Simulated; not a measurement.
# In started on a Cu site and In started on a Cu site in zincblende CuI, 64 atoms, charge 0, part 2 of 2

PAW. The steps go on from the part before.

### Step 3. Single point with r²SCAN

in.yaml reads:

```yaml
crystal:
  lattice:
    - [11.881670, 0.000000, 0.000000]
    - [0.000000, 11.881670, 0.000000]
    - [0.000000, 0.000000, 11.881670]
  atoms:
    - { symbol: Cu, position: [0.008094, 0.007724, 0.005021] }
    - { symbol: Cu, position: [0.995349, 0.994978, 0.503200] }
    - { symbol: Cu, position: [0.983787, 0.512462, 0.005539] }
    - { symbol: Cu, position: [0.997482, 0.502654, 0.503398] }
    - { symbol: Cu, position: [0.512824, 0.983421, 0.005537] }
    - { symbol: Cu, position: [0.503026, 0.997114, 0.503397] }
    - { symbol: Cu, position: [0.498877, 0.498507, 0.003893] }
    - { symbol: Cu, position: [0.251524, 0.251153, 0.502469] }
    - { symbol: Cu, position: [0.247623, 0.753029, 0.002719] }
    - { symbol: Cu, position: [0.237604, 0.766965, 0.506575] }
    - { symbol: Cu, position: [0.753402, 0.247255, 0.002719] }
    - { symbol: Cu, position: [0.767333, 0.237227, 0.506574] }
    - { symbol: Cu, position: [0.754925, 0.754561, 0.002523] }
    - { symbol: Cu, position: [0.742037, 0.741667, 0.504625] }
    - { symbol: Cu, position: [0.247535, 0.008484, 0.245191] }
    - { symbol: Cu, position: [0.242310, 0.991767, 0.745426] }
    - { symbol: Cu, position: [0.238662, 0.517441, 0.266686] }
    - { symbol: Cu, position: [0.233954, 0.511036, 0.765687] }
    - { symbol: Cu, position: [0.754513, 0.000278, 0.250735] }
    - { symbol: Cu, position: [0.750550, 0.996015, 0.750661] }
    - { symbol: Cu, position: [0.760441, 0.508733, 0.244203] }
    - { symbol: Cu, position: [0.741710, 0.503414, 0.744021] }
    - { symbol: Cu, position: [0.008855, 0.247162, 0.245191] }
    - { symbol: Cu, position: [0.992134, 0.241941, 0.745425] }
    - { symbol: Cu, position: [0.000647, 0.754145, 0.250737] }
    - { symbol: Cu, position: [0.996389, 0.750178, 0.750661] }
    - { symbol: Cu, position: [0.517809, 0.238297, 0.266685] }
    - { symbol: Cu, position: [0.511415, 0.233583, 0.765687] }
    - { symbol: Cu, position: [0.509106, 0.760068, 0.244199] }
    - { symbol: Cu, position: [0.503782, 0.741340, 0.744021] }
    - { symbol: In, position: [0.422525, 0.422150, 0.439989] }
    - { symbol: In, position: [0.333060, 0.332700, 0.938354] }
    - { symbol: I, position: [0.137741, 0.137371, 0.114725] }
    - { symbol: I, position: [0.120023, 0.119653, 0.624344] }
    - { symbol: I, position: [0.120112, 0.626532, 0.123816] }
    - { symbol: I, position: [0.123415, 0.629293, 0.624192] }
    - { symbol: I, position: [0.626899, 0.119745, 0.123818] }
    - { symbol: I, position: [0.629671, 0.123041, 0.624187] }
    - { symbol: I, position: [0.629468, 0.629098, 0.124179] }
    - { symbol: I, position: [0.610911, 0.610541, 0.612585] }
    - { symbol: I, position: [0.401345, 0.400983, 0.176925] }
    - { symbol: I, position: [0.347528, 0.347146, 0.673768] }
    - { symbol: I, position: [0.372606, 0.876982, 0.125574] }
    - { symbol: I, position: [0.377432, 0.872876, 0.626321] }
    - { symbol: I, position: [0.877350, 0.372233, 0.125575] }
    - { symbol: I, position: [0.873248, 0.377065, 0.626322] }
    - { symbol: I, position: [0.879083, 0.878713, 0.123431] }
    - { symbol: I, position: [0.870103, 0.869732, 0.623337] }
    - { symbol: I, position: [0.375929, 0.121174, 0.379456] }
    - { symbol: I, position: [0.387714, 0.089310, 0.868972] }
    - { symbol: I, position: [0.362087, 0.662515, 0.367380] }
    - { symbol: I, position: [0.374463, 0.628129, 0.879114] }
    - { symbol: I, position: [0.884282, 0.121369, 0.370716] }
    - { symbol: I, position: [0.873103, 0.119907, 0.876081] }
    - { symbol: I, position: [0.877388, 0.629313, 0.376340] }
    - { symbol: I, position: [0.865678, 0.627599, 0.869933] }
    - { symbol: I, position: [0.121547, 0.375557, 0.379457] }
    - { symbol: I, position: [0.089670, 0.387346, 0.868976] }
    - { symbol: I, position: [0.121739, 0.883910, 0.370717] }
    - { symbol: I, position: [0.120279, 0.872732, 0.876081] }
    - { symbol: I, position: [0.662888, 0.361717, 0.367381] }
    - { symbol: I, position: [0.628498, 0.374094, 0.879115] }
    - { symbol: I, position: [0.629683, 0.877017, 0.376339] }
    - { symbol: I, position: [0.627969, 0.865307, 0.869935] }
  symmetry: { detect: false }
kpoints:
  mp_grid: { grid: [1, 1, 1], shift: [0.25, 0.25, 0.25] }
hamiltonian:
  xc: r2scan
scf:
  occupations: { method: fermi_dirac, width: 0.01 }
output:
  forces: true
  eigenvalues: true
  populations: true
  eigenstates: { kpoints: [[0.25, 0.25, 0.25]], e_range: [-6.0, 6.0], localisation: true }
```

Launch:

```bash
dft run in.yaml --threads 4 --pin off --max-ram 42750MiB --runs-dir r --events-out ev --progress --plain --backend cuda --devices 0, --max-vram 37GiB
```

The program printed:

```text
Pseudopotentials: kind: paw
Functional definition: r2SCAN
  parameter k0 = 0.174
  parameter k1 = 0.065
  parameter a1 = 4.9479
  exchange = r2scan_x(k0 = k0, k1 = k1, a1 = a1)
  correlation = r2scan_c
Crystal: 64 atoms, lattice volume = 1677.384 Å³
Basis set: ecut = 500 eV, 42691 PW (Γ), exchange–correlation on 360×360×360 points (64 copies of the dense FFT grid, shifted against one another)
Bands: 684, of which v1, the nominal top of the filled ones, is band 570 counted from 1 (569 counted from 0)
Symmetry: 1 space group operations
k-points: 1
Non-local potential: Cu, projectors of the file, l = 0: 3, l = 1: 2, l = 2: 3, l = 3: 1
Non-local potential: In, projectors of the file, l = 0: 2, l = 1: 2, l = 2: 2, l = 3: 2
Non-local potential: I, projectors of the file, l = 0: 2, l = 1: 2, l = 2: 2, l = 3: 2
PAW form: soft (Blöchl's): semilocal exchange-correlation on the pseudo side does not see the compensation charge
PAW frozen core: Cu, regenerated for the run's functional (the file was generated under x = pbe(κ = 0.804, μ = 0.2195149727645171), c = pbe(β = 0.06672455060314922))
PAW frozen core: In, regenerated for the run's functional (the file was generated under x = pbe(κ = 0.804, μ = 0.2195149727645171), c = pbe(β = 0.06672455060314922))
PAW frozen core: I, regenerated for the run's functional (the file was generated under x = pbe(κ = 0.804, μ = 0.2195149727645171), c = pbe(β = 0.06672455060314922))
PAW one-centre angular grid: Cu, 590 points (default); XC on 160 Gauss nodes
PAW one-centre angular grid: In, 590 points (default); XC on 289 of its mesh's 2783 points in the sphere
PAW one-centre angular grid: I, 590 points (default); XC on 160 Gauss nodes
Initial density: superposition of atomic densities (neutral atoms: chi_scale 0, normalization atom), corrected by the library's trained network
Initial wavefunctions: pseudopotential atomic-orbital guess
Functional: x = r2scan, c = r2scan; τ floored in thin density (d = 2e-4 eV/Å³)
SCF iter   1: F=—  HF=-451068.543064 eV  |F-HF|=—  |Δ(HF+E_count)|=         —  Δρ=2.28e-2  dr2=5.21e0  dr2_τ=4.12e-2  ethr=1.77e-3  ⟨swp⟩=7.0  Hψ=2801  notcnv=0  defer=51
preconditioner: auto → Resta (q_TF=auto, 2.558 Å⁻¹)  ε∞=5.8  [insulator: Δε(μ)=2.112 eV  Ē_g=10.018 eV  σ=0.010 eV  W_gap=1.00  n_scr=460 (ndim 8)  ℏωp=21.8 eV  f_vac=0.148  D(μ)=0.00/eV (n_scr^D=0)  ε∞_Penn≈5.8]
SCF iter   2: F=—  HF=-451068.436480 eV  |F-HF|=—  |Δ(HF+E_count)|=   1.07e-1  Δρ=1.13e-2  dr2=1.12e0  dr2_τ=4.15e-2  ethr=4.57e-4  ⟨swp⟩=3.0  Hψ=1365  notcnv=0  defer=110
SCF iter   3: F=—  HF=-451067.881668 eV  |F-HF|=—  |Δ(HF+E_count)|=   5.55e-1  Δρ=4.99e-3  dr2=2.77e-1  dr2_τ=2.17e-3  ethr=9.79e-5  ⟨swp⟩=2.0  Hψ=1148  notcnv=0  defer=110
SCF iter   4: F=—  HF=-451067.827581 eV  |F-HF|=—  |Δ(HF+E_count)|=   5.41e-2  Δρ=6.92e-4  dr2=6.03e-3  dr2_τ=3.58e-4  ethr=2.43e-5  ⟨swp⟩=2.0  Hψ=942  notcnv=0  defer=110
SCF iter   5: F=—  HF=-451067.839259 eV  |F-HF|=—  |Δ(HF+E_count)|=   1.17e-2  Δρ=7.56e-4  dr2=6.21e-3  dr2_τ=6.62e-5  ethr=5.29e-7  ⟨swp⟩=2.0  Hψ=1148  notcnv=0  defer=110
SCF iter   6: F=—  HF=-451067.845035 eV  |F-HF|=—  |Δ(HF+E_count)|=   5.78e-3  Δρ=2.21e-4  dr2=8.64e-4  dr2_τ=1.50e-5  ethr=5.29e-7  ⟨swp⟩=2.0  Hψ=1148  notcnv=0  defer=110
SCF iter   7: F=—  HF=-451067.832462 eV  |F-HF|=—  |Δ(HF+E_count)|=   1.26e-2  Δρ=1.10e-4  dr2=1.61e-4  dr2_τ=2.46e-6  ethr=7.57e-8  ⟨swp⟩=2.0  Hψ=864  notcnv=0  defer=110
SCF iter   8: F=—  HF=-451067.841609 eV  |F-HF|=—  |Δ(HF+E_count)|=   9.15e-3  Δρ=1.31e-4  dr2=1.80e-4  dr2_τ=1.15e-6  ethr=1.41e-8  ⟨swp⟩=3.0  Hψ=1145  notcnv=0  defer=110
SCF iter   9: F=—  HF=-451067.841564 eV  |F-HF|=—  |Δ(HF+E_count)|=   4.50e-5  Δρ=1.42e-5  dr2=4.33e-6  dr2_τ=1.14e-7  ethr=1.41e-8  ⟨swp⟩=2.0  Hψ=1144  notcnv=0  defer=110
SCF iter  10: F=—  HF=-451067.841566 eV  |F-HF|=—  |Δ(HF+E_count)|=   2.63e-6  Δρ=7.55e-6  dr2=7.10e-7  dr2_τ=1.12e-8  ethr=3.80e-10  ⟨swp⟩=2.0  Hψ=864  notcnv=0  defer=110
SCF iter  11: F=—  HF=-451067.841567 eV  |F-HF|=—  |Δ(HF+E_count)|=   5.63e-7  Δρ=1.09e-5  dr2=1.23e-6  dr2_τ=8.48e-9  ethr=6.23e-11  ⟨swp⟩=2.0  Hψ=1144  notcnv=0  defer=110
SCF iter  12: F=-451067.841566 eV  HF=-451067.841566 eV  |F-HF|=6.34e-9  |Δ(HF+E_count)|=   3.19e-7  Δρ=1.67e-6  dr2=4.90e-8  dr2_τ=7.70e-10  ethr=8.77e-12  ⟨swp⟩=12.0  Hψ=3933  notcnv=0
SCF 1 converged in 12 iterations: F = -451067.841566 eV  dr2 = 4.90e-8
NSCF: frozen V_eff on 1 k-points
SCF converged after 12 iterations
Free energy (F): -451067.841566 eV
Harris-Foulkes:  -451067.841566 eV  (|F-HF|=6.34e-9)
Internal energy: -451067.841566 eV  (E = F + TS)
E sigma→0 (E₀):  -451067.841566 eV
Fermi energy:    10.097149 eV
--- Per-component energies (eV) ---
  E_band       = -27121.069261
  E_kinetic    = 15572.061125
  E_local      = -233572.887605  (includes V_loc(G=0)·N_el)
  E_nonlocal   = 10144.292604
  E_hartree    = 109153.059005
  E_xc         = -6737.065997
  E_vxc        = -8341.762626  (∫ρ·V_xc dr)
  E_paw        = -213941.167595  (= ΣΔE_a)
  E_vpaw       = -29759.558255  (= ΣTr[D̂ρ^β])
  E_aug_tail   = 0.003547  (compensation charges beyond the density's cutoff)
  E_vtau       = 530.669133  (kinetic-family band-sum trace: ∫τ·v_τ [+ j·A + Jᵃ·Aᵃ] dr)
  E_ewald      = -131681.372198
  E_core_change = -4.764452  (= ΣΔE_core)
  E_smearing   = -0.000000  (= −TS)
  E_closure    = -0.000000  (closes the sum)
  Σ components = -451067.841566   (vs F -451067.841566, Δ=0.00e0)
--- Forces (eV/Å), atoms counted from 1 ---
  atom   1  Cu     0.00698058     0.00692574     0.01069958
  atom   2  Cu    -0.01798235    -0.01795362     0.01690204
  atom   3  Cu    -0.00925333     0.02525884     0.02214383
  atom   4  Cu    -0.00435040    -0.00340243     0.00299643
  atom   5  Cu     0.02551573    -0.00909982     0.02193827
  atom   6  Cu    -0.00350017    -0.00456438     0.00308454
  atom   7  Cu    -0.00361166    -0.00355257    -0.00474291
  atom   8  Cu    -0.01096718    -0.01104578    -0.01245698
  atom   9  Cu     0.00071992     0.00166230     0.00359904
  atom  10  Cu    -0.02595366     0.00299468     0.02125029
  atom  11  Cu     0.00147770     0.00052127     0.00352082
  atom  12  Cu     0.00341448    -0.02546405     0.02132079
  atom  13  Cu     0.00760466     0.00726313     0.01093200
  atom  14  Cu    -0.00971101    -0.00970111     0.01080246
  atom  15  Cu    -0.00930376    -0.00582358    -0.00239305
  atom  16  Cu    -0.01983726     0.00096394    -0.01244537
  atom  17  Cu    -0.04567642     0.01090877    -0.01787925
  atom  18  Cu    -0.01031754     0.03295586    -0.01693272
  atom  19  Cu    -0.00486216    -0.00372710     0.00664397
  atom  20  Cu    -0.00110184     0.00254993     0.00905274
  atom  21  Cu    -0.00733525     0.01650372    -0.01439058
  atom  22  Cu    -0.00266374     0.00536793    -0.00353646
  atom  23  Cu    -0.00580706    -0.00915227    -0.00236857
  atom  24  Cu     0.00105469    -0.01994038    -0.01243987
  atom  25  Cu    -0.00374859    -0.00491110     0.00659316
  atom  26  Cu     0.00252974    -0.00108198     0.00896202
  atom  27  Cu     0.01079834    -0.04553604    -0.01785710
  atom  28  Cu     0.03322562    -0.01051999    -0.01706140
  atom  29  Cu     0.01628890    -0.00723409    -0.01419285
  atom  30  Cu     0.00544212    -0.00263298    -0.00355457
  atom  31  In     0.05069063     0.05084472     0.04536777
  atom  32  In    -0.06878807    -0.06891048     0.04424359
  atom  33  I      0.08992773     0.08979214    -0.08082972
  atom  34  I     -0.00164736    -0.00154170     0.00633939
  atom  35  I      0.01362030    -0.03027633    -0.03064847
  atom  36  I      0.03291614    -0.00566390    -0.03295904
  atom  37  I     -0.03022201     0.01354232    -0.03095985
  atom  38  I     -0.00611066     0.03286647    -0.03241986
  atom  39  I      0.01539118     0.01509870     0.01136117
  atom  40  I     -0.08494048    -0.08488966    -0.06711581
  atom  41  I     -0.04218545    -0.04262903    -0.02291498
  atom  42  I      0.04690721     0.04755710     0.02439812
  atom  43  I     -0.01047469     0.01134850    -0.00556375
  atom  44  I      0.01079622    -0.00566521     0.00125812
  atom  45  I      0.01170244    -0.01016528    -0.00559776
  atom  46  I     -0.00615482     0.01035242     0.00097872
  atom  47  I      0.00324099     0.00329179    -0.01100281
  atom  48  I      0.00398617     0.00381834    -0.01653850
  atom  49  I     -0.00427094    -0.01443597     0.00667651
  atom  50  I     -0.06423143     0.01592147     0.05919260
  atom  51  I      0.05789118    -0.00855609     0.05805808
  atom  52  I      0.01543489     0.03547149     0.00085819
  atom  53  I      0.02051195     0.00070164    -0.01943226
  atom  54  I     -0.00793763    -0.00926424    -0.00154185
  atom  55  I      0.01171499     0.01513197    -0.00236025
  atom  56  I     -0.01699266     0.00524637    -0.01400747
  atom  57  I     -0.01467118    -0.00421325     0.00668044
  atom  58  I      0.01636530    -0.06437592     0.05890169
  atom  59  I      0.00088390     0.02056089    -0.01940659
  atom  60  I     -0.00932465    -0.00779296    -0.00154230
  atom  61  I     -0.00872001     0.05778904     0.05806260
  atom  62  I      0.03565023     0.01543841     0.00089623
  atom  63  I      0.01513421     0.01167428    -0.00237684
  atom  64  I      0.00483322    -0.01660740    -0.01421074
  max |Σ_I F_I| component: 3.47e-5 eV/Å
--- Band table (eV) ---
  k-point 0: bands = [... 558 lower levels ..., "8.3148", "8.3233", "8.3529", "8.4260", "8.4544", "8.5008", "8.5376", "8.5688", "8.6658", "8.8197", "8.8481", "9.0613", "11.1330", "11.4318", "11.6945", "11.7629", "11.9040", "11.9183", "12.0117", "12.0875", "12.1125", "12.1910", "12.3018", "12.3138", ... 102 higher levels ...]
--- Löwdin populations: 64 sites ---
  site symbol       q [e]
     0     Cu     18.5256
     1     Cu     18.5222
     2     Cu     18.5185
     3     Cu     18.5219
     4     Cu     18.5185
     5     Cu     18.5219
     6     Cu     18.4869
     7     Cu     18.4889
     8     Cu     18.5219
     9     Cu     18.5174
    10     Cu     18.5219
    11     Cu     18.5174
    12     Cu     18.5236
    13     Cu     18.5248
    14     Cu     18.5220
    15     Cu     18.5176
    16     Cu     18.4993
    17     Cu     18.4986
    18     Cu     18.5229
    19     Cu     18.5235
    20     Cu     18.5186
    21     Cu     18.5233
    22     Cu     18.5220
    23     Cu     18.5176
    24     Cu     18.5229
    25     Cu     18.5235
    26     Cu     18.4993
    27     Cu     18.4986
    28     Cu     18.5186
    29     Cu     18.5233
    30     In     13.1857
    31     In     13.1995
    32      I     17.3023
    33      I     17.2790
    34      I     17.2732
    35      I     17.2706
    36      I     17.2732
    37      I     17.2706
    38      I     17.2762
    39      I     17.2936
    40      I     17.1607
    41      I     17.1530
    42      I     17.2879
    43      I     17.2895
    44      I     17.2879
    45      I     17.2895
    46      I     17.2892
    47      I     17.2884
    48      I     17.2378
    49      I     17.2320
    50      I     17.2345
    51      I     17.2347
    52      I     17.2855
    53      I     17.2902
    54      I     17.2901
    55      I     17.2867
    56      I     17.2378
    57      I     17.2320
    58      I     17.2855
    59      I     17.2902
    60      I     17.2345
    61      I     17.2347
    62      I     17.2901
    63      I     17.2867
  spilling = 0.004969 (of n_electrons = 1140.000000)
```

It took 27 s on 1 × NVIDIA H100 80GB HBM3 with 4 threads of AMD EPYC 7R13, shared host; peak host memory 5.6 GiB.

Top filled level 9.061 eV, lowest empty level 11.133 eV: 2.07 eV apart at the single k point (¼, ¼, ¼).

Frontier states and how far they spread:

| level (eV) | spin | filling | atoms sharing it | main element | its share | largest atom |
| --- | --- | --- | --- | --- | --- | --- |
| -0.52 | both | 2.00 | 45.5 | Cu | 0.66 | – |
| -0.49 | both | 2.00 | 42.2 | Cu | 0.66 | – |
| -0.40 | both | 2.00 | 38.0 | Cu | 0.52 | – |
| -0.24 | both | 2.00 | 56.1 | Cu | 0.59 | – |
| -0.21 | both | 2.00 | 55.5 | Cu | 0.62 | – |
| 0.00 | both | 2.00 | 15.3 | I | 0.42 | In32 (0.16) |
| 2.07 | both | 0.00 | 18.0 | Cu | 0.37 | In32 (0.13) |
| 2.37 | both | 0.00 | 20.1 | Cu | 0.39 | In32 (0.15) |

On these atoms r²SCAN leaves forces up to 0.15 eV/Å (on I33), as they were relaxed at another level of theory (and may have been on other k points).

### Step 4. Results

The summary covers parts 1 to 2.

```
             level        time  top filled to lowest empty (eV)
PBEsol, relaxation  37 s (GPU)                             1.74
            r²SCAN  27 s (GPU)                             2.07
```

```
     quantity                              value
   relaxation  16 recorded steps, 8.22 eV gained
largest shift                      1.58 Å (In32)
```

**In words.** Relaxation gains 8.22 eV, with shifts up to 1.58 Å (In32). No spin–orbit coupling is included; with elements this heavy it would shift the edges.
